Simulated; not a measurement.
# Mo3Ir: a trial structure relaxed, part 3 of 4

Aim: relax Mo3Ir from this start, Ni3Sn (D0_19) type (P6_3/mmc, No. 194), and see where it ends.

DFT PBE, scalar-relativistic, plane waves, PAW.

### 4 Full relaxation

The input, input.yaml:

```yaml
crystal:
  lattice:
    - [5.68562682, 0.0, 0.0]
    - [-2.84281341, 4.9238972626, 0.0]
    - [0.0, 0.0, 4.4176098743]
  atoms:
    - { symbol: Mo, position: [0.8352351341, 0.6704702682, 0.25] }
    - { symbol: Mo, position: [0.1647648659, 0.8352351341, 0.75] }
    - { symbol: Mo, position: [0.3295297318, 0.1647648659, 0.25] }
    - { symbol: Mo, position: [0.1647648659, 0.3295297318, 0.75] }
    - { symbol: Mo, position: [0.8352351341, 0.1647648659, 0.25] }
    - { symbol: Mo, position: [0.6704702682, 0.8352351341, 0.75] }
    - { symbol: Ir, position: [0.3333333333, 0.6666666667, 0.25] }
    - { symbol: Ir, position: [0.6666666667, 0.3333333333, 0.75] }
basis:
  ecutwfc: 420
kpoints:
  mp_grid: { grid: [12, 12, 8] }
hamiltonian:
  xc: pbe
scf:
  occupations: { method: gaussian, width: 0.1 }
output:
  forces: true
  stress: true
  eigenvalues: true
relax:
  adjacent_minimum: "off"
  f_tol: 0.01
  max_steps: 80
  cell: { stress_tol: 0.05 }
```

Run with:

```bash
$ dft run input.yaml --threads 1 --pin off --max-ram 2560MiB --backend cpu --events-out ev --progress --plain --runs-dir out
```

The program printed:

```text
Warning: RAYON_NUM_THREADS=1 ignored (pool sized by the plan → 1); use --threads N
[... 9 set-up lines as earlier in the session ...]
Crystal: 8 atoms, lattice volume = 123.673 Å³
Basis set: ecut = 420 eV, 2367 PW (Γ), exchange–correlation on 80×80×60 points (8 copies of the dense FFT grid, shifted against one another)
Bands: 71, of which v1, the nominal top of the filled ones, is band 59 counted from 1 (58 counted from 0)
[... 2 set-up lines as earlier in the session ...]
k-points: 95 of 1152
[... 8 set-up lines as earlier in the session ...]
SCF iter   1: F=—  HF=-53606.467774 eV  |F-HF|=—  |Δ(HF+E_count)|=         —  Δρ=1.07e-2  dr2=1.95e-1  ethr=1.77e-3  ⟨swp⟩=5.0  Hψ=21128  notcnv=0
preconditioner: auto → Kerker (q_TF=auto, 2.707 Å⁻¹)  [metal: Δε(μ)=0.003 eV  Ē_g=4.500 eV  σ=0.100 eV  W_gap=0.02  n_scr=44 (ndim 8)  ℏωp=24.5 eV  f_vac=0.000  D(μ)=9.76/eV (n_scr^D=118)]
SCF iter   2: F=—  HF=-53606.453925 eV  |F-HF|=—  |Δ(HF+E_count)|=   1.38e-2  Δρ=5.95e-3  dr2=5.92e-2  ethr=1.66e-4  ⟨swp⟩=1.0  Hψ=7790  notcnv=0
SCF iter   3: F=—  HF=-53606.447851 eV  |F-HF|=—  |Δ(HF+E_count)|=   6.07e-3  Δρ=7.59e-4  dr2=7.19e-4  ethr=5.02e-5  ⟨swp⟩=2.0  Hψ=8717  notcnv=0
SCF iter   4: F=—  HF=-53606.447761 eV  |F-HF|=—  |Δ(HF+E_count)|=   9.00e-5  Δρ=1.23e-4  dr2=1.39e-5  ethr=6.10e-7  ⟨swp⟩=2.0  Hψ=8850  notcnv=0
SCF iter   5: F=—  HF=-53606.447700 eV  |F-HF|=—  |Δ(HF+E_count)|=   6.09e-5  Δρ=2.93e-5  dr2=9.57e-7  ethr=1.18e-8  ⟨swp⟩=2.5  Hψ=11420  notcnv=0
SCF iter   6: F=-53606.447700 eV  HF=-53606.447700 eV  |F-HF|=5.46e-10  |Δ(HF+E_count)|=   9.04e-8  Δρ=4.56e-6  dr2=1.75e-8  ethr=8.47e-11  ⟨swp⟩=8.0  Hψ=25655  notcnv=0
SCF 1 converged in 6 iterations: F = -53606.447700 eV  dr2 = 1.75e-8
relax step   1: F+E_penalty+E_count = -53606.44770025 eV  Δ(F+E_penalty+E_count) = +0.000e0 eV  max|allowed force component| = 5.034e-2 eV/Å  Δτ_max = 0.0000 Å  P = +0.335 GPa  Ω = 123.673 Å³  (6 SCF iters, dr2 threshold 1.00e-7 eV, accepted)
Crystal: 8 atoms, lattice volume = 123.812 Å³
Basis set: ecut = 420 eV, 2391 PW (Γ), exchange–correlation on 80×80×60 points (8 copies of the dense FFT grid, shifted against one another)
[... 2 set-up lines as earlier in the session ...]
iter 1 solved again at ethr=7.30e-6 eV; its pass at ethr=3.10e-3 eV (dr2=8.62e-3 eV) is discarded
SCF iter   1: F=—  HF=-53606.460867 eV  |F-HF|=—  |Δ(HF+E_count)|=         —  Δρ=2.52e-3  dr2=8.28e-3  ethr=7.30e-6  ⟨swp⟩=2.0  Hψ=33427  notcnv=0
preconditioner: auto → Kerker (q_TF=auto, 2.707 Å⁻¹)  [metal: Δε(μ)=0.005 eV  Ē_g=4.528 eV  σ=0.100 eV  W_gap=0.03  n_scr=44 (ndim 8)  ℏωp=24.5 eV  f_vac=0.000  D(μ)=10.99/eV (n_scr^D=136)]
SCF iter   2: F=—  HF=-53606.459707 eV  |F-HF|=—  |Δ(HF+E_count)|=   1.16e-3  Δρ=1.45e-3  dr2=3.25e-3  ethr=7.02e-6  ⟨swp⟩=1.0  Hψ=6745  notcnv=0
SCF iter   3: F=—  HF=-53606.459006 eV  |F-HF|=—  |Δ(HF+E_count)|=   7.00e-4  Δρ=1.70e-4  dr2=4.79e-5  ethr=2.75e-6  ⟨swp⟩=2.0  Hψ=9245  notcnv=0
SCF iter   4: F=—  HF=-53606.458922 eV  |F-HF|=—  |Δ(HF+E_count)|=   8.46e-5  Δρ=3.40e-5  dr2=1.01e-6  ethr=4.06e-8  ⟨swp⟩=2.0  Hψ=9198  notcnv=0
iter 5 did not close the SCF: its close was put off for the readings that it lacked (scf_convergence_deferred on its scf_iter line)
SCF iter   5: F=-53606.458922 eV  HF=-53606.458922 eV  |F-HF|=6.37e-9  |Δ(HF+E_count)|=   2.82e-9  Δρ=6.42e-6  dr2=3.99e-8  ethr=8.56e-10  ⟨swp⟩=2.4  Hψ=9770  notcnv=0
SCF iter   6: F=-53606.458922 eV  HF=-53606.458922 eV  |F-HF|=3.86e-10  |Δ(HF+E_count)|=  5.82e-11  Δρ=1.31e-6  dr2=1.56e-9  ethr=3.38e-11  ⟨swp⟩=1.7  Hψ=18819  notcnv=0
the search or the solves at the SCF's close seem to have found levels that the self-consistency loop had missed (the run counts 2). By its estimate they hold under 1e-12 electrons; where the run keeps them, the occupations were computed again with them
SCF 2 converged in 6 iterations: F = -53606.458922 eV  dr2 = 1.56e-9
relax step   2: F+E_penalty+E_count = -53606.45892181 eV  Δ(F+E_penalty+E_count) = -1.122e-2 eV  max|allowed force component| = 8.843e-3 eV/Å  Δτ_max = 0.0061 Å  P = -0.147 GPa  Ω = 123.812 Å³  energy of the carried Pulay correction = -4.377e-5 eV  (6 SCF iters, dr2 threshold 8.00e-7 eV, accepted)
Crystal: 8 atoms, lattice volume = 123.432 Å³
Basis set: ecut = 420 eV, 2379 PW (Γ), exchange–correlation on 80×80×60 points (8 copies of the dense FFT grid, shifted against one another)
iter 1 solved again at ethr=4.27e-7 eV; its pass at ethr=3.10e-3 eV (dr2=5.04e-4 eV) is discarded
SCF iter   1: F=—  HF=-53606.459054 eV  |F-HF|=—  |Δ(HF+E_count)|=         —  Δρ=8.21e-4  dr2=6.01e-4  ethr=4.27e-7  ⟨swp⟩=3.0  Hψ=30966  notcnv=0
preconditioner: auto → Kerker (q_TF=auto, 2.708 Å⁻¹)  [metal: Δε(μ)=0.004 eV  Ē_g=4.541 eV  σ=0.100 eV  W_gap=0.02  n_scr=44 (ndim 8)  ℏωp=24.6 eV  f_vac=0.000  D(μ)=11.18/eV (n_scr^D=136)]
SCF iter   2: F=—  HF=-53606.458972 eV  |F-HF|=—  |Δ(HF+E_count)|=   8.16e-5  Δρ=4.42e-4  dr2=1.61e-4  ethr=4.27e-7  ⟨swp⟩=1.0  Hψ=6745  notcnv=0
SCF iter   3: F=—  HF=-53606.458863 eV  |F-HF|=—  |Δ(HF+E_count)|=   1.09e-4  Δρ=6.30e-5  dr2=3.72e-6  ethr=1.36e-7  ⟨swp⟩=1.7  Hψ=7540  notcnv=0
iter 4 did not close the SCF: its close was put off for the readings that it lacked (scf_convergence_deferred on its scf_iter line)
SCF iter   4: F=-53606.458862 eV  HF=-53606.458862 eV  |F-HF|=1.07e-8  |Δ(HF+E_count)|=   6.64e-7  Δρ=1.15e-5  dr2=9.21e-8  ethr=3.15e-9  ⟨swp⟩=2.3  Hψ=8901  notcnv=0
iter 5 did not close the SCF: its close was put off for the readings that it lacked (scf_convergence_deferred on its scf_iter line)
SCF iter   5: F=-53606.458862 eV  HF=-53606.458862 eV  |F-HF|=3.13e-10  |Δ(HF+E_count)|=   3.32e-9  Δρ=1.88e-6  dr2=2.64e-9  ethr=7.81e-11  ⟨swp⟩=2.3  Hψ=9198  notcnv=0
SCF iter   6: F=-53606.458862 eV  HF=-53606.458862 eV  |F-HF|=6.55e-11  |Δ(HF+E_count)|=  8.00e-11  Δρ=3.65e-7  dr2=1.42e-10  ethr=2.24e-12  ⟨swp⟩=1.4  Hψ=17171  notcnv=0
SCF 3 converged in 6 iterations: F = -53606.458862 eV  dr2 = 1.42e-10
relax step   3: F+E_penalty+E_count = -53606.45886208 eV  Δ(F+E_penalty+E_count) = +5.973e-5 eV  max|allowed force component| = 1.225e-2 eV/Å  Δτ_max = 0.0005 Å  P = +0.674 GPa  Ω = 123.432 Å³  energy of the carried Pulay correction = +7.591e-5 eV  (6 SCF iters, dr2 threshold 2.06e-7 eV, rejected (line search))
Crystal: 8 atoms, lattice volume = 123.764 Å³
iter 1 solved again at ethr=1.57e-7 eV; its pass at ethr=3.10e-3 eV (dr2=1.85e-4 eV) is discarded
SCF iter   1: F=—  HF=-53606.459413 eV  |F-HF|=—  |Δ(HF+E_count)|=         —  Δρ=4.83e-4  dr2=2.27e-4  ethr=1.57e-7  ⟨swp⟩=3.0  Hψ=30235  notcnv=0
preconditioner: auto → Kerker (q_TF=auto, 2.707 Å⁻¹)  [metal: Δε(μ)=0.001 eV  Ē_g=4.527 eV  σ=0.100 eV  W_gap=0.00  n_scr=44 (ndim 8)  ℏωp=24.5 eV  f_vac=0.000  D(μ)=11.04/eV (n_scr^D=136)]
SCF iter   2: F=—  HF=-53606.459383 eV  |F-HF|=—  |Δ(HF+E_count)|=   2.99e-5  Δρ=2.58e-4  dr2=5.79e-5  ethr=1.57e-7  ⟨swp⟩=1.0  Hψ=6755  notcnv=0
SCF iter   3: F=—  HF=-53606.459292 eV  |F-HF|=—  |Δ(HF+E_count)|=   9.07e-5  Δρ=3.80e-5  dr2=1.34e-6  ethr=4.91e-8  ⟨swp⟩=1.6  Hψ=7347  notcnv=0
SCF iter   4: F=—  HF=-53606.459298 eV  |F-HF|=—  |Δ(HF+E_count)|=   5.28e-6  Δρ=6.58e-6  dr2=3.20e-8  ethr=1.13e-9  ⟨swp⟩=2.3  Hψ=8850  notcnv=0
SCF iter   5: F=—  HF=-53606.459298 eV  |F-HF|=—  |Δ(HF+E_count)|=   1.08e-9  Δρ=1.12e-6  dr2=9.52e-10  ethr=2.71e-11  ⟨swp⟩=2.1  Hψ=8977  notcnv=0
SCF iter   6: F=-53606.459298 eV  HF=-53606.459298 eV  |F-HF|=1.46e-11  |Δ(HF+E_count)|=  4.37e-11  Δρ=2.12e-7  dr2=5.33e-11  ethr=1.00e-12  ⟨swp⟩=4.2  Hψ=22107  notcnv=0
SCF 4 converged in 6 iterations: F = -53606.459298 eV  dr2 = 5.33e-11
relax step   4: F+E_penalty+E_count = -53606.45929754 eV  Δ(F+E_penalty+E_count) = -3.757e-4 eV  max|allowed force component| = 6.324e-4 eV/Å  Δτ_max = 0.0003 Å  P = -0.049 GPa  Ω = 123.764 Å³  energy of the carried Pulay correction = -2.865e-5 eV  (6 SCF iters, accepted)
Crystal: 8 atoms, lattice volume = 123.730 Å³
iter 1 solved again at ethr=8.61e-8 eV; its pass at ethr=3.10e-3 eV (dr2=1.02e-4 eV) is discarded
SCF iter   1: F=—  HF=-53606.459540 eV  |F-HF|=—  |Δ(HF+E_count)|=         —  Δρ=3.68e-4  dr2=1.23e-4  ethr=8.61e-8  ⟨swp⟩=3.0  Hψ=29106  notcnv=0
preconditioner: auto → Kerker (q_TF=auto, 2.707 Å⁻¹)  [metal: Δε(μ)=0.007 eV  Ē_g=4.528 eV  σ=0.100 eV  W_gap=0.04  n_scr=44 (ndim 8)  ℏωp=24.5 eV  f_vac=0.000  D(μ)=11.19/eV (n_scr^D=136)]
SCF iter   2: F=—  HF=-53606.459520 eV  |F-HF|=—  |Δ(HF+E_count)|=   1.93e-5  Δρ=2.04e-4  dr2=4.10e-5  ethr=8.61e-8  ⟨swp⟩=1.0  Hψ=6745  notcnv=0
SCF iter   3: F=—  HF=-53606.459428 eV  |F-HF|=—  |Δ(HF+E_count)|=   9.21e-5  Δρ=2.62e-5  dr2=1.16e-6  ethr=3.47e-8  ⟨swp⟩=2.0  Hψ=8807  notcnv=0
SCF iter   4: F=—  HF=-53606.459431 eV  |F-HF|=—  |Δ(HF+E_count)|=   3.05e-6  Δρ=5.84e-6  dr2=2.72e-8  ethr=9.80e-10  ⟨swp⟩=2.0  Hψ=9146  notcnv=0
iter 5 did not close the SCF: its close was put off for the readings that it lacked (scf_convergence_deferred on its scf_iter line)
SCF iter   5: F=-53606.459431 eV  HF=-53606.459431 eV  |F-HF|=5.09e-11  |Δ(HF+E_count)|=  7.86e-10  Δρ=9.52e-7  dr2=7.04e-10  ethr=2.30e-11  ⟨swp⟩=2.2  Hψ=9214  notcnv=0
SCF iter   6: F=-53606.459431 eV  HF=-53606.459431 eV  |F-HF|=0.00e0  |Δ(HF+E_count)|=  1.46e-11  Δρ=2.06e-7  dr2=3.78e-11  ethr=1.00e-12  ⟨swp⟩=1.4  Hψ=16223  notcnv=0
SCF 5 converged in 6 iterations: F = -53606.459431 eV  dr2 = 3.78e-11
relax step   5: F+E_penalty+E_count = -53606.45943122 eV  Δ(F+E_penalty+E_count) = -1.337e-4 eV  max|allowed force component| = 2.927e-4 eV/Å  Δτ_max = 0.0004 Å  P = +0.015 GPa  Ω = 123.730 Å³  energy of the carried Pulay correction = -1.787e-5 eV  (6 SCF iters, dr2 threshold 3.53e-8 eV, accepted)
[... 1 set-up line as earlier in the session ...]
iter 1 solved again at ethr=4.85e-8 eV; its pass at ethr=3.10e-3 eV (dr2=5.72e-5 eV) is discarded
SCF iter   1: F=—  HF=-53606.459487 eV  |F-HF|=—  |Δ(HF+E_count)|=         —  Δρ=1.25e-4  dr2=5.81e-7  ethr=4.85e-8  ⟨swp⟩=3.1  Hψ=36926  notcnv=0
preconditioner: auto → Kerker (q_TF=auto, 2.707 Å⁻¹)  [metal: Δε(μ)=0.007 eV  Ē_g=4.528 eV  σ=0.100 eV  W_gap=0.04  n_scr=44 (ndim 8)  ℏωp=24.5 eV  f_vac=0.000  D(μ)=11.18/eV (n_scr^D=136)]
SCF iter   2: F=—  HF=-53606.459432 eV  |F-HF|=—  |Δ(HF+E_count)|=   5.47e-5  Δρ=6.34e-5  dr2=1.45e-7  ethr=4.92e-10  ⟨swp⟩=2.0  Hψ=9923  notcnv=0
SCF iter   3: F=—  HF=-53606.459440 eV  |F-HF|=—  |Δ(HF+E_count)|=   8.35e-6  Δρ=1.60e-6  dr2=7.11e-10  ethr=1.23e-10  ⟨swp⟩=2.1  Hψ=11835  notcnv=0
iter 4 did not close the SCF: its close was put off for the readings that it lacked (scf_convergence_deferred on its scf_iter line)
SCF iter   4: F=-53606.459440 eV  HF=-53606.459440 eV  |F-HF|=0.00e0  |Δ(HF+E_count)|=   2.36e-9  Δρ=2.31e-7  dr2=1.98e-11  ethr=1.00e-12  ⟨swp⟩=2.5  Hψ=11006  notcnv=0
iter 5 did not close the SCF: its close was put off for the readings that it lacked (scf_convergence_deferred on its scf_iter line)
SCF iter   5: F=-53606.459440 eV  HF=-53606.459440 eV  |F-HF|=0.00e0  |Δ(HF+E_count)|=  7.28e-12  Δρ=4.68e-8  dr2=5.94e-13  ethr=1.00e-12  ⟨swp⟩=1.0  Hψ=6745  notcnv=0
iter 6 did not close the SCF: its close was put off for the readings that it lacked (scf_convergence_deferred on its scf_iter line)
SCF iter   6: F=-53606.459440 eV  HF=-53606.459440 eV  |F-HF|=0.00e0  |Δ(HF+E_count)|=  7.28e-12  Δρ=4.54e-9  dr2=1.59e-14  ethr=1.00e-12  ⟨swp⟩=1.0  Hψ=6745  notcnv=0
iter 7 did not close the SCF: its close was put off for the readings that it lacked (scf_convergence_deferred on its scf_iter line)
SCF iter   7: F=-53606.459440 eV  HF=-53606.459440 eV  |F-HF|=7.28e-12  |Δ(HF+E_count)|=    0.00e0  Δρ=8.12e-10  dr2=5.97e-16  ethr=1.00e-12  ⟨swp⟩=1.0  Hψ=6745  notcnv=0
SCF iter   8: F=-53606.459440 eV  HF=-53606.459440 eV  |F-HF|=0.00e0  |Δ(HF+E_count)|=    0.00e0  Δρ=1.37e-10  dr2=2.06e-17  ethr=1.00e-12  ⟨swp⟩=1.0  Hψ=13870  notcnv=0
SCF 6 converged in 8 iterations: F = -53606.459440 eV  dr2 = 2.06e-17
relax step   6: F+E_penalty+E_count = -53606.45944027 eV  Δ(F+E_penalty+E_count) = -9.052e-6 eV  max|allowed force component| = 3.075e-4 eV/Å  Δτ_max = 0.0000 Å  P = +0.015 GPa  Ω = 123.730 Å³  stress off target by 1.78e-2 GPa  SCF on the basis re-selected at this cell (its energy is not comparable with the rows above)  (8 SCF iters)
basis re-selected at this cell: Δ(F+E_penalty+E_count) = -9.052e-6 eV, ΔP = -0.000 GPa vs the last step (what re-selecting the basis moved, of the pressure what is left beyond the Pulay correction that the steps carried, after the strain that the cell walked since its last selection, with what the two solves' SCF thresholds leave and, on support functions, any second-order correction that the steps lacked; it is no measure of the basis error at this ecutwfc). This SCF's stress stands 1.78e-2 GPa from its target on what of the cell is left free (relax.cell.stress_tol is 5.00e-2 GPa) and its largest allowed force component is 3.07e-4 eV/Å (relax.f_tol is 1.00e-2 eV/Å): within both
SCF converged after 8 iterations
Free energy (F): -53606.459440 eV
Harris-Foulkes:  -53606.459440 eV  (|F-HF|=0.00e0)
Internal energy: -53606.403540 eV  (E = F + TS)
E sigma→0 (E₀):  -53606.431490 eV
Entropy (-TS):   -0.055900 eV (-6.988 meV/atom)
Fermi energy:    21.384208 eV
--- Per-component energies (eV) ---
  E_band       = -554.483988
  E_kinetic    = 3890.937861
  E_local      = -7109.110709  (includes V_loc(G=0)·N_el)
  E_nonlocal   = 1003.889115
  E_hartree    = 2480.952959
  E_xc         = -1636.744963
  E_vxc        = -1974.141442  (∫ρ·V_xc dr)
  E_paw        = -37654.612093  (= ΣΔE_a)
  E_vpaw       = -1327.965093  (= ΣTr[D̂ρ^β])
  E_aug_tail   = 0.000361  (compensation charges beyond the density's cutoff)
  E_ewald      = -14581.716071
  E_smearing   = -0.055900  (= −TS)
  E_closure    = 0.000000  (closes the sum)
  Σ components = -53606.459440   (vs F -53606.459440, Δ=0.00e0)
--- Forces (eV/Å), atoms counted from 1 ---
  atom   1  Mo    -0.00000000     0.00030749     0.00000000
  atom   2  Mo    -0.00026630     0.00015375     0.00000000
  atom   3  Mo    -0.00026630    -0.00015375     0.00000000
  atom   4  Mo     0.00000000    -0.00030749     0.00000000
  atom   5  Mo     0.00026630    -0.00015375     0.00000000
  atom   6  Mo     0.00026630     0.00015375     0.00000000
  atom   7  Ir     0.00000000    -0.00000000     0.00000000
  atom   8  Ir     0.00000000     0.00000000     0.00000000
  max |Σ_I F_I| component: 3.40e-18 eV/Å
--- Stress (GPa, compression-positive) ---
        0.013307       0.000000       0.000000
        0.000000       0.013307       0.000000
        0.000000       0.000000       0.017842
  P = ⅓ Tr σ = 0.0148 GPa (0.148 kbar)
--- Band table (eV; the first three rows and the last of 95) ---
  k-point 0: bands = ["-70.6261", "-70.6259", "-39.3490", "-39.1834", "-39.1834", "-39.1505", "-39.0866", "-39.0866", "-27.5286", "-27.5233", "-27.4962", "-27.4962", "-27.4906", "-27.4906", "-13.9618", "-13.8631", "-13.6937", "-13.5706", "-13.5706", "-13.4983", "-13.4983", "-13.4913", "-13.4913", "-13.2546", "-12.9819", "-12.9819", "-12.8979", "-12.8979", "-12.8778", "-12.8769", "-12.8769", "-12.8065", "13.6042", "15.7436", "16.1343", "16.1343", "16.2335", "16.4784", "16.6809", "16.6809", "16.8529", "16.8529", "17.1532", "18.8115", "18.8115", "19.6308", "19.9327", "19.9327", "20.1975", "20.4352", "20.4352", "20.4897", "20.6984", "20.6984", "20.7347", "20.7480", "20.7890", "20.7890", "21.3543", "21.3543", "21.5090", "21.5090", "22.8990", "24.3784", "24.3784", "24.3991", "24.3991", "24.7654", "24.7654", "24.9628", "24.9628"]
  k-point 1: bands = ["-70.6261", "-70.6259", "-39.3417", "-39.1797", "-39.1797", "-39.1583", "-39.0902", "-39.0902", "-27.5280", "-27.5232", "-27.4962", "-27.4962", "-27.4910", "-27.4910", "-13.9562", "-13.8719", "-13.6571", "-13.6571", "-13.6566", "-13.5314", "-13.5314", "-13.3789", "-13.3789", "-13.2407", "-12.9779", "-12.9779", "-12.8993", "-12.8993", "-12.8926", "-12.8689", "-12.8689", "-12.8444", "13.7681", "15.6754", "16.2005", "16.2005", "16.2593", "16.2593", "16.2678", "16.3184", "17.3720", "17.3720", "17.6757", "18.6486", "18.6486", "18.9621", "19.8439", "19.8439", "19.9146", "19.9146", "20.2435", "20.3411", "20.3819", "20.5964", "20.5964", "21.3149", "21.3149", "21.6723", "21.6723", "21.7633", "21.7633", "21.8990", "22.4221", "24.3399", "24.3399", "24.3653", "24.3653", "24.6766", "24.6766", "24.7856", "24.7856"]
  k-point 2: bands = ["-70.6260", "-70.6259", "-39.3207", "-39.1804", "-39.1692", "-39.1692", "-39.1007", "-39.1007", "-27.5266", "-27.5229", "-27.4960", "-27.4960", "-27.4920", "-27.4920", "-13.9414", "-13.8850", "-13.7344", "-13.7344", "-13.6083", "-13.6083", "-13.5622", "-13.2290", "-13.2290", "-13.2009", "-12.9724", "-12.9724", "-12.9498", "-12.9346", "-12.9025", "-12.9025", "-12.8583", "-12.8583", "14.2232", "15.5065", "15.9788", "15.9788", "16.2388", "16.3541", "16.3541", "16.5440", "17.8244", "17.8244", "17.9809", "18.0643", "18.0643", "18.3620", "19.8884", "19.8884", "19.9177", "19.9177", "19.9711", "20.2596", "20.3957", "20.3957", "20.7650", "21.3473", "21.3473", "21.4320", "22.0311", "22.0311", "22.9017", "22.9017", "23.1645", "23.8320", "23.8320", "24.2595", "24.2595", "24.4889", "24.4998", "24.4998", "24.7558"]
  k-point 94: bands = ["-70.6260", "-70.6260", "-39.1986", "-39.1986", "-39.1888", "-39.1888", "-39.1349", "-39.1349", "-27.5235", "-27.5235", "-27.4922", "-27.4922", "-27.4922", "-27.4922", "-13.7192", "-13.7192", "-13.6709", "-13.6709", "-13.6361", "-13.6361", "-13.2985", "-13.2985", "-13.2521", "-13.2521", "-13.0947", "-13.0947", "-13.0789", "-13.0789", "-12.9324", "-12.9324", "-12.9109", "-12.9109", "16.3746", "16.3746", "17.1264", "17.1264", "17.2103", "17.2103", "17.5032", "17.5032", "18.1361", "18.1361", "18.1570", "18.1570", "18.3916", "18.3916", "18.8218", "18.8218", "19.3843", "19.3843", "19.5187", "19.5187", "19.5588", "19.5588", "19.8359", "19.8359", "21.0255", "21.0255", "21.1339", "21.1339", "21.5126", "21.5126", "22.0000", "22.0000", "23.8217", "23.8217", "23.9936", "23.9936", "24.3200", "24.3200", "24.3943"]
--- Relaxed structure (5 steps of the walk, 4 accepted, 1 SCFs on fresh bases) ---
  F+E_penalty+E_count = -53606.45944027 eV   max|allowed force component| = 3.075e-4 eV/Å   (the final SCF, on the basis selected at the relaxed cell)
  cell:  # Å, volume = 123.7297 Å³
    - [5.648646867952399, 0.0, 0.0]
    - [-2.8243234339761996, 4.891871684654181, 0.0]
    - [0.0, 0.0, 4.477692915797401]
  atoms:
    - { symbol: Mo, position: [0.8346072054803966, 0.6692144109607934, 0.25] }
    - { symbol: Mo, position: [0.16539279451960337, 0.8346072054803966, 0.7500000000000001] }
    - { symbol: Mo, position: [0.33078558903920674, 0.1653927945196034, 0.25] }
    - { symbol: Mo, position: [0.1653927945196034, 0.3307855890392068, 0.7500000000000001] }
    - { symbol: Mo, position: [0.8346072054803966, 0.1653927945196034, 0.25] }
    - { symbol: Mo, position: [0.6692144109607933, 0.8346072054803966, 0.7500000000000001] }
    - { symbol: Ir, position: [0.33333333333333337, 0.6666666666666667, 0.25] }
    - { symbol: Ir, position: [0.6666666666666667, 0.33333333333333337, 0.7500000000000001] }
```

Run time: 5.6 min. Hardware: 1 thread of Arm Neoverse V1, shared host; peak memory 0.81 GiB.

Step by step:

```
step  energy from step 1 (eV/cell)  largest force component (eV/Å)  pressure (GPa)  volume (Å³)
   1                        0.0000                          0.0503            0.33       123.67
   2                       -0.0112                          0.0088           -0.15       123.81
   3                       -0.0112                          0.0123            0.67       123.43
   4                       -0.0116                          0.0006           -0.05       123.76
   5                       -0.0117                          0.0003            0.02       123.73
   6                       -0.0117                          0.0003            0.01       123.73
```

Step 1 is the start. Step 6 repeats the geometry before it on a plane-wave basis chosen anew for that cell, so its energy need not be comparable with the rows above. Step 3 was tried and not accepted.

|  | before | after | change |
| --- | --- | --- | --- |
| a (Å) | 5.686 | 5.649 | -0.7 % |
| b (Å) | 5.686 | 5.649 | -0.7 % |
| c (Å) | 4.418 | 4.478 | +1.4 % |
| volume (Å³/atom) | 15.46 | 15.47 | 0.0 % |
| shortest distance (Å) | 2.741 | 2.762 | +0.8 % |
| space group (0.01 Å) | P6_3/mmc | P6_3/mmc | same |

Forces and stress were held to the start's 24 operations: a distortion of lower symmetry was not tested.

(Continued in part 4 of 4.)
